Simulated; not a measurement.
# LuSb: how the settings move a single-point run

How sensitive is a single-point run of LuSb to its settings? A reference run comes first, then six runs with altered input. The cell is built on a prototype (h-MgO type) and needn't be the phase found in nature.

Computed with an electronic-structure code (reference: DFT, PBE, plane waves, PAW, unless a step's input says otherwise).

3 further runs of the same task are left out: 2 for a known fault of the program, 1 that didn't finish. Runs told in other sessions of the task aren't counted.

**1. The starting structure**

It takes space group P6_3/mmc (No. 194, hexagonal). The conventional cell has a = 5.159 Å, b = 5.159 Å, c = 6.016 Å, α = 90.00°, β = 90.00°, γ = 120.00°. Lu (site symmetry -6m2) has 5 Sb at 2.98 to 3.01 Å in its first shell of neighbours. Sb (site symmetry -6m2) has 5 Lu at 2.98 to 3.01 Å in its first shell of neighbours.

Structure file:

```xyz
4
Lattice="5.1590 0.0000 0.0000 -2.5795 4.4679 0.0000 0.0000 0.0000 6.0160" Properties=species:S:1:pos:R:3 pbc="T T T"
Lu    0.0000    2.9786    1.5040
Lu    2.5795    1.4893    4.5120
Sb    2.5795    1.4893    1.5040
Sb    0.0000    2.9786    4.5120
```

**2. Baseline**

input.yaml reads:

```yaml
crystal:
  lattice:
    - [5.1590421044, 0.0, 0.0]
    - [-2.5795210522, 4.4678615216, 0.0]
    - [0.0, 0.0, 6.0160173473]
  atoms:
    - { symbol: Lu, position: [0.3333333333, 0.6666666667, 0.25] }
    - { symbol: Lu, position: [0.6666666667, 0.3333333333, 0.75] }
    - { symbol: Sb, position: [0.6666666667, 0.3333333333, 0.25] }
    - { symbol: Sb, position: [0.3333333333, 0.6666666667, 0.75] }
kpoints:
  mp_grid: { grid: [6, 6, 4] }
hamiltonian:
  xc: pbe
scf:
  occupations: { method: fermi_dirac, width: 0.02 }
  n_extra_bands: 5
output:
  forces: true
  stress: true
  eigenvalues: true
```

On the command line:

```
dft run input.yaml --threads 4 --pin off --max-ram 3686MiB --backend cpu --events-out ev --progress --plain --runs-dir out
```

Output, cut to the lines that bear on the results:

```text
Warning: RAYON_NUM_THREADS=4 ignored (pool sized by the plan → 4); use --threads N
scf.n_extra_bands = 5 over 40 filled bands (N_el = 80.0): the run solves 45 bands
[...]
Pseudopotentials: kind: paw
Pseudopotential: Lu, paw, valence charge 25, recommended cutoff 420 eV (normal), Lu.paw
Pseudopotential: Sb, paw, valence charge 15, recommended cutoff 420 eV (normal), Sb.paw
Functional definition: PBE
[...]
Crystal: 4 atoms, lattice volume = 138.669 Å³
Basis set: ecut = 420 eV, 2679 PW (Γ), exchange–correlation on 72×72×90 points (8 copies of the dense FFT grid, shifted against one another)
Bands: 45, of which v1, the nominal top of the filled ones, is band 40 counted from 1 (39 counted from 0)
Symmetry: 24 space group operations
Space group: P63/mmc (ITA 194), of the structure as read, at distance tolerance 5.2e-5 Å
k-points: 21 of 144
[...]
SCF iter   1: F=—  HF=-42436.908712 eV  |F-HF|=—  |Δ(HF+E_count)|=         —  Δρ=1.32e-3  dr2=2.46e-3  ethr=1.77e-3  ⟨swp⟩=7.7  Hψ=4069  notcnv=0
[...]
SCF iter   8: F=-42436.905023 eV  HF=-42436.905023 eV  |F-HF|=1.09e-8  |Δ(HF+E_count)|=   2.41e-7  Δρ=2.44e-6  dr2=5.55e-9  ethr=1.25e-10  ⟨swp⟩=11.0  Hψ=5950  notcnv=0
[...]
SCF converged after 8 iterations
Free energy (F): -42436.905023 eV
[...]
E sigma→0 (E₀):  -42436.904823 eV
Entropy (-TS):   -0.000401 eV (-0.100 meV/atom)
Fermi energy:    9.403358 eV
[...]
--- Forces (eV/Å), atoms counted from 1 ---
  atom   1  Lu     0.00000000    -0.00000000     0.00000000
  atom   2  Lu     0.00000000     0.00000000     0.00000000
  atom   3  Sb    -0.00000000     0.00000000     0.00000000
  atom   4  Sb     0.00000000    -0.00000000     0.00000000
[...]
--- Stress (GPa, compression-positive) ---
        0.737878       0.000000       0.000000
        0.000000       0.737878       0.000000
        0.000000       0.000000       0.645607
  P = ⅓ Tr σ = 0.7071 GPa (7.071 kbar)
--- Band table (eV; the first three rows and the last of 21) ---
[...]
```

Run time: 4.8 s. Hardware: 4 threads of Arm Neoverse N1, shared host; peak memory 0.52 GiB.

**3. Changed: ecutwfc 900**

input.yaml, as its differences from that of step 2:

```diff
@@ -21 +21,3 @@
   eigenvalues: true
+basis:
+  ecutwfc: 900
```

On the command line:

```
dft run input.yaml --threads 4 --pin off --max-ram 3686MiB --backend cpu --events-out ev --progress --plain --runs-dir out
```

Output, cut to the lines that bear on the results:

```text
Warning: RAYON_NUM_THREADS=4 ignored (pool sized by the plan → 4); use --threads N
scf.n_extra_bands = 5 over 40 filled bands (N_el = 80.0): the run solves 45 bands
[...]
Pseudopotentials: kind: paw
Pseudopotential: Lu, paw, valence charge 25, recommended cutoff 420 eV (normal), Lu.paw
Pseudopotential: Sb, paw, valence charge 15, recommended cutoff 420 eV (normal), Sb.paw
Functional definition: PBE
[...]
Crystal: 4 atoms, lattice volume = 138.669 Å³
Basis set: ecut = 900 eV, 8549 PW (Γ), exchange–correlation on 108×108×120 points (8 copies of the dense FFT grid, shifted against one another)
Bands: 45, of which v1, the nominal top of the filled ones, is band 40 counted from 1 (39 counted from 0)
Symmetry: 24 space group operations
Space group: P63/mmc (ITA 194), of the structure as read, at distance tolerance 5.2e-5 Å
k-points: 21 of 144
[...]
SCF iter   1: F=—  HF=-42436.909474 eV  |F-HF|=—  |Δ(HF+E_count)|=         —  Δρ=1.22e-3  dr2=2.46e-3  ethr=1.77e-3  ⟨swp⟩=6.8  Hψ=3503  notcnv=0
[...]
SCF iter   8: F=-42436.910730 eV  HF=-42436.910730 eV  |F-HF|=7.84e-9  |Δ(HF+E_count)|=   2.94e-7  Δρ=2.02e-6  dr2=7.58e-9  ethr=1.25e-10  ⟨swp⟩=8.4  Hψ=4583  notcnv=0
[...]
SCF converged after 8 iterations
Free energy (F): -42436.910730 eV
[...]
E sigma→0 (E₀):  -42436.910530 eV
Entropy (-TS):   -0.000401 eV (-0.100 meV/atom)
Fermi energy:    9.403392 eV
[...]
--- Forces (eV/Å), atoms counted from 1 ---
  atom   1  Lu    -0.00000000    -0.00000000     0.00000000
  atom   2  Lu    -0.00000000     0.00000000     0.00000000
  atom   3  Sb     0.00000000     0.00000000     0.00000000
  atom   4  Sb     0.00000000    -0.00000000     0.00000000
[...]
--- Stress (GPa, compression-positive) ---
        0.736979       0.000000       0.000000
        0.000000       0.736979       0.000000
        0.000000       0.000000       0.645285
  P = ⅓ Tr σ = 0.7064 GPa (7.064 kbar)
--- Band table (eV; the first three rows and the last of 21) ---
[...]
```

Wall time 12 s (4 threads of Arm Neoverse N1, shared host); peak memory 0.99 GiB.

Changing the cutoff moves the energy by -1.4 meV/atom. More plane waves (900 against 420 eV) lower the energy, so the reference carries at least that much basis error. Cost: 12 s against 4.8 s.

**4. Changing settings: xc lda**

input.yaml, as its differences from that of step 2:

```diff
@@ -13,3 +13,3 @@
 hamiltonian:
-  xc: pbe
+  xc: lda
 scf:
```

On the command line:

```
dft run input.yaml --threads 4 --pin off --max-ram 3686MiB --backend cpu --events-out ev --progress --plain --runs-dir out
```

Output, cut to the lines that bear on the results:

```text
Warning: RAYON_NUM_THREADS=4 ignored (pool sized by the plan → 4); use --threads N
scf.n_extra_bands = 5 over 40 filled bands (N_el = 80.0): the run solves 45 bands
[...]
Pseudopotentials: kind: paw
Pseudopotential: Lu, paw, valence charge 25, recommended cutoff 420 eV (normal), Lu.paw
Pseudopotential: Sb, paw, valence charge 15, recommended cutoff 420 eV (normal), Sb.paw
Functional definition: SPW92
[...]
Crystal: 4 atoms, lattice volume = 138.669 Å³
Basis set: ecut = 420 eV, 2679 PW (Γ)
Bands: 45, of which v1, the nominal top of the filled ones, is band 40 counted from 1 (39 counted from 0)
Symmetry: 24 space group operations
Space group: P63/mmc (ITA 194), of the structure as read, at distance tolerance 5.2e-5 Å
k-points: 21 of 144
[...]
SCF iter   1: F=—  HF=-41660.548089 eV  |F-HF|=—  |Δ(HF+E_count)|=         —  Δρ=5.07e-3  dr2=1.76e-2  ethr=1.77e-3  ⟨swp⟩=7.7  Hψ=4039  notcnv=0
[...]
SCF iter   8: F=-41660.540228 eV  HF=-41660.540228 eV  |F-HF|=1.53e-10  |Δ(HF+E_count)|=   1.86e-8  Δρ=3.94e-6  dr2=1.56e-8  ethr=1.25e-10  ⟨swp⟩=11.7  Hψ=5963  notcnv=0
[...]
SCF converged after 8 iterations
Free energy (F): -41660.540228 eV
[...]
E sigma→0 (E₀):  -41660.539994 eV
Entropy (-TS):   -0.000467 eV (-0.117 meV/atom)
Fermi energy:    9.039687 eV
[...]
--- Forces (eV/Å), atoms counted from 1 ---
  atom   1  Lu     0.00000000    -0.00000000     0.00000000
  atom   2  Lu     0.00000000     0.00000000     0.00000000
  atom   3  Sb     0.00000000     0.00000000     0.00000000
  atom   4  Sb     0.00000000    -0.00000000     0.00000000
[...]
--- Stress (GPa, compression-positive) ---
       -2.867186      -0.000000       0.000000
        0.000000      -2.867186       0.000000
        0.000000       0.000000      -3.768768
  P = ⅓ Tr σ = -3.1677 GPa (-31.677 kbar)
--- Band table (eV; the first three rows and the last of 21) ---
[...]
```

Run time: 5 s. Hardware: 4 threads of Arm Neoverse N1, shared host; peak memory 0.5 GiB.

A change of functional puts the total energy on another scale; the pressure goes from 0.7 to -3.2 GPa. At this fixed cell a lower pressure means that this functional prefers a smaller volume than the reference.

**5. Changing settings: xc_grid 1**

input.yaml, as its differences from that of step 2:

```diff
@@ -21 +21,3 @@
   eigenvalues: true
+basis:
+  xc_grid: 1
```

On the command line:

```
dft run input.yaml --threads 4 --pin off --max-ram 3686MiB --backend cpu --events-out ev --progress --plain --runs-dir out
```

Output, cut to the lines that bear on the results:

```text
Warning: RAYON_NUM_THREADS=4 ignored (pool sized by the plan → 4); use --threads N
scf.n_extra_bands = 5 over 40 filled bands (N_el = 80.0): the run solves 45 bands
[...]
Pseudopotentials: kind: paw
Pseudopotential: Lu, paw, valence charge 25, recommended cutoff 420 eV (normal), Lu.paw
Pseudopotential: Sb, paw, valence charge 15, recommended cutoff 420 eV (normal), Sb.paw
Functional definition: PBE
[...]
Crystal: 4 atoms, lattice volume = 138.669 Å³
Basis set: ecut = 420 eV, 2679 PW (Γ)
Bands: 45, of which v1, the nominal top of the filled ones, is band 40 counted from 1 (39 counted from 0)
Symmetry: 24 space group operations
Space group: P63/mmc (ITA 194), of the structure as read, at distance tolerance 5.2e-5 Å
k-points: 21 of 144
[...]
SCF iter   1: F=—  HF=-42436.908698 eV  |F-HF|=—  |Δ(HF+E_count)|=         —  Δρ=1.32e-3  dr2=2.46e-3  ethr=1.77e-3  ⟨swp⟩=7.7  Hψ=4067  notcnv=0
[...]
SCF iter   8: F=-42436.905016 eV  HF=-42436.905016 eV  |F-HF|=1.14e-8  |Δ(HF+E_count)|=   2.47e-7  Δρ=2.45e-6  dr2=5.59e-9  ethr=1.25e-10  ⟨swp⟩=10.9  Hψ=5919  notcnv=0
[...]
SCF converged after 8 iterations
Free energy (F): -42436.905016 eV
[...]
E sigma→0 (E₀):  -42436.904816 eV
Entropy (-TS):   -0.000401 eV (-0.100 meV/atom)
Fermi energy:    9.403359 eV
[...]
--- Forces (eV/Å), atoms counted from 1 ---
  atom   1  Lu     0.00000000    -0.00000000     0.00000000
  atom   2  Lu     0.00000000     0.00000000     0.00000000
  atom   3  Sb     0.00000000     0.00000000     0.00000000
  atom   4  Sb     0.00000000    -0.00000000     0.00000000
[...]
--- Stress (GPa, compression-positive) ---
        0.737920       0.000000       0.000000
       -0.000000       0.737920       0.000000
        0.000000       0.000000       0.645595
  P = ⅓ Tr σ = 0.7071 GPa (7.071 kbar)
--- Band table (eV; the first three rows and the last of 21) ---
[...]
```

Wall time 4.8 s (4 threads of Arm Neoverse N1, shared host); peak memory 0.52 GiB.

Changing the numerical grids leaves the energy as it was (0.0 meV/atom).

**6. Changing settings: mp_grid.shift [0, 0, 0.5]**

input.yaml, as its differences from that of step 2:

```diff
@@ -11,3 +11,3 @@
 kpoints:
-  mp_grid: { grid: [6, 6, 4] }
+  mp_grid: { grid: [6, 6, 4], shift: [0, 0, 0.5] }
 hamiltonian:
```

On the command line:

```
dft run input.yaml --threads 4 --pin off --max-ram 3686MiB --backend cpu --events-out ev --progress --plain --runs-dir out
```

Output, cut to the lines that bear on the results:

```text
Warning: RAYON_NUM_THREADS=4 ignored (pool sized by the plan → 4); use --threads N
scf.n_extra_bands = 5 over 40 filled bands (N_el = 80.0): the run solves 45 bands
[...]
Pseudopotentials: kind: paw
Pseudopotential: Lu, paw, valence charge 25, recommended cutoff 420 eV (normal), Lu.paw
Pseudopotential: Sb, paw, valence charge 15, recommended cutoff 420 eV (normal), Sb.paw
Functional definition: PBE
[...]
Crystal: 4 atoms, lattice volume = 138.669 Å³
Basis set: ecut = 420 eV, 2679 PW (Γ), exchange–correlation on 72×72×90 points (8 copies of the dense FFT grid, shifted against one another)
Bands: 45, of which v1, the nominal top of the filled ones, is band 40 counted from 1 (39 counted from 0)
Symmetry: 24 space group operations
Space group: P63/mmc (ITA 194), of the structure as read, at distance tolerance 5.2e-5 Å
k-points: 14 of 144
[...]
SCF iter   1: F=—  HF=-42436.923577 eV  |F-HF|=—  |Δ(HF+E_count)|=         —  Δρ=1.57e-3  dr2=4.25e-3  ethr=1.77e-3  ⟨swp⟩=7.7  Hψ=2738  notcnv=0
[...]
SCF iter   8: F=-42436.919159 eV  HF=-42436.919159 eV  |F-HF|=5.73e-8  |Δ(HF+E_count)|=   4.37e-7  Δρ=6.88e-6  dr2=3.39e-8  ethr=1.25e-10  ⟨swp⟩=12.0  Hψ=4087  notcnv=0
[...]
SCF converged after 8 iterations
Free energy (F): -42436.919159 eV
[...]
E sigma→0 (E₀):  -42436.919159 eV
Entropy (-TS):   -0.000000 eV (-0.000 meV/atom)
Fermi energy:    9.690811 eV
[...]
--- Forces (eV/Å), atoms counted from 1 ---
  atom   1  Lu     0.00000000    -0.00000000     0.00000000
  atom   2  Lu     0.00000000     0.00000000     0.00000000
  atom   3  Sb    -0.00000000     0.00000000     0.00000000
  atom   4  Sb     0.00000000    -0.00000000     0.00000000
[...]
--- Stress (GPa, compression-positive) ---
        0.761497      -0.000000       0.000000
        0.000000       0.761497       0.000000
        0.000000       0.000000       0.388003
  P = ⅓ Tr σ = 0.6370 GPa (6.370 kbar)
--- Band table (eV; the first three rows and the last of 14) ---
[...]
```

It took 3.3 s on 4 threads of Arm Neoverse N1, shared host; peak memory 0.5 GiB.

Changing the k-point mesh moves the energy by -3.5 meV/atom, and a gap of 0.58 eV opens on the mesh. The energy is not variational in the mesh, so the sign tells nothing. A gap read on a mesh depends on which points the mesh holds, and a coarse mesh shifts the density too. Cost: 3.3 s against 4.8 s.

**7. A run with other settings**

input.yaml, as its differences from that of step 2:

```diff
@@ -17,2 +17,4 @@
   n_extra_bands: 5
+  mixing: { beta: 1.0 }
+  max_iter: 61
 output:
```

On the command line:

```
dft run input.yaml --threads 4 --pin off --max-ram 3686MiB --backend cpu --events-out ev --progress --plain --runs-dir out
```

Output, cut to the lines that bear on the results:

```text
Warning: RAYON_NUM_THREADS=4 ignored (pool sized by the plan → 4); use --threads N
scf.n_extra_bands = 5 over 40 filled bands (N_el = 80.0): the run solves 45 bands
[...]
Pseudopotentials: kind: paw
Pseudopotential: Lu, paw, valence charge 25, recommended cutoff 420 eV (normal), Lu.paw
Pseudopotential: Sb, paw, valence charge 15, recommended cutoff 420 eV (normal), Sb.paw
Functional definition: PBE
[...]
Crystal: 4 atoms, lattice volume = 138.669 Å³
Basis set: ecut = 420 eV, 2679 PW (Γ), exchange–correlation on 72×72×90 points (8 copies of the dense FFT grid, shifted against one another)
Bands: 45, of which v1, the nominal top of the filled ones, is band 40 counted from 1 (39 counted from 0)
Symmetry: 24 space group operations
Space group: P63/mmc (ITA 194), of the structure as read, at distance tolerance 5.2e-5 Å
k-points: 21 of 144
[...]
SCF iter   1: F=—  HF=-42436.908712 eV  |F-HF|=—  |Δ(HF+E_count)|=         —  Δρ=1.32e-3  dr2=2.46e-3  ethr=1.77e-3  ⟨swp⟩=7.7  Hψ=4069  notcnv=0
[...]
SCF iter   7: F=-42436.905023 eV  HF=-42436.905023 eV  |F-HF|=1.08e-7  |Δ(HF+E_count)|=   9.48e-7  Δρ=7.41e-6  dr2=6.49e-8  ethr=1.25e-10  ⟨swp⟩=9.9  Hψ=6775  notcnv=0
[...]
SCF converged after 7 iterations
Free energy (F): -42436.905023 eV
[...]
E sigma→0 (E₀):  -42436.904823 eV
Entropy (-TS):   -0.000401 eV (-0.100 meV/atom)
Fermi energy:    9.403422 eV
[...]
--- Forces (eV/Å), atoms counted from 1 ---
  atom   1  Lu    -0.00000000    -0.00000000     0.00000000
  atom   2  Lu     0.00000000     0.00000000     0.00000000
  atom   3  Sb     0.00000000     0.00000000     0.00000000
  atom   4  Sb    -0.00000000    -0.00000000     0.00000000
[...]
--- Stress (GPa, compression-positive) ---
        0.737708       0.000000       0.000000
        0.000000       0.737708       0.000000
        0.000000       0.000000       0.645741
  P = ⅓ Tr σ = 0.7071 GPa (7.071 kbar)
--- Band table (eV; the first three rows and the last of 21) ---
[...]
```

Wall time 4.8 s (4 threads of Arm Neoverse N1, shared host); peak memory 0.52 GiB.

**8. Checking the result**

The program finished normally. Convergence says nothing about whether the input makes sense.

Look at the input: scf.mixing.beta is 1.0. What could go wrong: mixing too aggressive. Here it converged all the same; such a setting changes the road, not the converged state.

The way back: delete scf.mixing.beta (the default then holds).

Same state: the changed mixing leaves the energy within 0.5 meV/atom. Cost: 7 SCF cycles against 8.

**9. Changing settings: xc pbesol**

input.yaml, as its differences from that of step 2:

```diff
@@ -13,3 +13,3 @@
 hamiltonian:
-  xc: pbe
+  xc: pbesol
 scf:
```

On the command line:

```
dft run input.yaml --threads 4 --pin off --max-ram 3686MiB --backend cpu --events-out ev --progress --plain --runs-dir out
```

Output, cut to the lines that bear on the results:

```text
Warning: RAYON_NUM_THREADS=4 ignored (pool sized by the plan → 4); use --threads N
scf.n_extra_bands = 5 over 40 filled bands (N_el = 80.0): the run solves 45 bands
[...]
Pseudopotentials: kind: paw
Pseudopotential: Lu, paw, valence charge 25, recommended cutoff 420 eV (normal), Lu.paw
Pseudopotential: Sb, paw, valence charge 15, recommended cutoff 420 eV (normal), Sb.paw
Functional definition: PBEsol
[...]
Crystal: 4 atoms, lattice volume = 138.669 Å³
Basis set: ecut = 420 eV, 2679 PW (Γ), exchange–correlation on 72×72×90 points (8 copies of the dense FFT grid, shifted against one another)
Bands: 45, of which v1, the nominal top of the filled ones, is band 40 counted from 1 (39 counted from 0)
Symmetry: 24 space group operations
Space group: P63/mmc (ITA 194), of the structure as read, at distance tolerance 5.2e-5 Å
k-points: 21 of 144
[...]
SCF iter   1: F=—  HF=-42042.093361 eV  |F-HF|=—  |Δ(HF+E_count)|=         —  Δρ=2.61e-3  dr2=1.09e-2  ethr=1.77e-3  ⟨swp⟩=7.6  Hψ=4058  notcnv=0
[...]
SCF iter   8: F=-42042.087091 eV  HF=-42042.087091 eV  |F-HF|=7.71e-8  |Δ(HF+E_count)|=   2.63e-7  Δρ=6.37e-6  dr2=3.84e-8  ethr=1.25e-10  ⟨swp⟩=12.3  Hψ=6284  notcnv=0
[...]
SCF converged after 8 iterations
Free energy (F): -42042.087091 eV
[...]
E sigma→0 (E₀):  -42042.086870 eV
Entropy (-TS):   -0.000441 eV (-0.110 meV/atom)
Fermi energy:    9.218741 eV
[...]
--- Forces (eV/Å), atoms counted from 1 ---
  atom   1  Lu     0.00000000    -0.00000000     0.00000000
  atom   2  Lu     0.00000000     0.00000000     0.00000000
  atom   3  Sb     0.00000000     0.00000000     0.00000000
  atom   4  Sb     0.00000000    -0.00000000     0.00000000
[...]
--- Stress (GPa, compression-positive) ---
       -1.277149      -0.000000       0.000000
       -0.000000      -1.277149       0.000000
        0.000000       0.000000      -1.903739
  P = ⅓ Tr σ = -1.4860 GPa (-14.860 kbar)
--- Band table (eV; the first three rows and the last of 21) ---
[...]
```

Run time: 5 s. Hardware: 4 threads of Arm Neoverse N1, shared host; peak memory 0.52 GiB.

Total energies don't compare across a change of functional; the pressure goes from 0.7 to -1.5 GPa. At this fixed cell a lower pressure means that this functional prefers a smaller volume than the reference.

**10. Side by side**

| run | ending | energy change | pressure (GPa) | gap (eV) | force (eV/Å) | cycles | time |
| --- | --- | --- | --- | --- | --- | --- | --- |
| reference | converged | 0 | 0.7 | 0.00 | 0.00 | 8 | 4.8 s |
| 1: ecutwfc 900 | converged | -1.4 meV/atom | 0.7 | 0.00 | 0.00 | 8 | 12 s |
| 2: xc lda | converged | not comparable | -3.2 | 0.00 | 0.00 | 8 | 5 s |
| 3: xc_grid 1 | converged | 0.0 meV/atom | 0.7 | 0.00 | 0.00 | 8 | 4.8 s |
| 4: mp_grid.shift [0, 0, 0.5] | converged | -3.5 meV/atom | 0.6 | 0.58 | 0.00 | 8 | 3.3 s |
| 5: mixing.beta 1.0 | converged | 0.0 meV/atom | 0.7 | 0.00 | 0.00 | 7 | 4.8 s |
| 6: xc pbesol | converged | not comparable | -1.5 | 0.00 | 0.00 | 8 | 5 s |

Residual by cycle in the longest SCF loop of each run; runs are numbered as in the table. The quantity is the density residual dr2, in eV.

| cycle | reference | run 1 | run 2 | run 3 | run 4 | run 5 | run 6 |
| --- | --- | --- | --- | --- | --- | --- | --- |
| 1 | 0.00246 | 0.00246 | 0.0176 | 0.00246 | 0.00425 | 0.00246 | 0.0109 |
| 2 | 0.0014 | 0.0012 | 0.00526 | 0.0014 | 0.00206 | 5.5e-4 | 0.00366 |
| 3 | 4.4e-4 | 3.1e-4 | 0.00188 | 4.4e-4 | 6.2e-4 | 5.3e-4 | 5.0e-4 |
| 4 | 4.2e-5 | 6.0e-5 | 1.9e-4 | 4.2e-5 | 4.9e-5 | 2.9e-5 | 1.7e-4 |
| 5 | 1.4e-5 | 1.2e-5 | 1.5e-5 | 1.4e-5 | 1.5e-5 | 5.2e-6 | 4.5e-5 |
| 6 | 1.4e-6 | 1.4e-6 | 2.3e-6 | 1.4e-6 | 1.8e-6 | 8.3e-7 | 5.2e-6 |
| 7 | 1.2e-7 | 1.2e-7 | 2.0e-7 | 1.2e-7 | 2.0e-7 | 6.5e-8 | 2.7e-7 |
| 8 | 5.6e-9 | 7.6e-9 | 1.6e-8 | 5.6e-9 | 3.4e-8 | - | 3.8e-8 |

Of the converged runs whose energies compare with the reference's, «mp_grid.shift [0, 0, 0.5]» moves the energy most (-3.5 meV/atom). Of the variants the dearest is «ecutwfc 900» (12 s), the cheapest «mp_grid.shift [0, 0, 0.5]» (3.3 s), on a shared host.
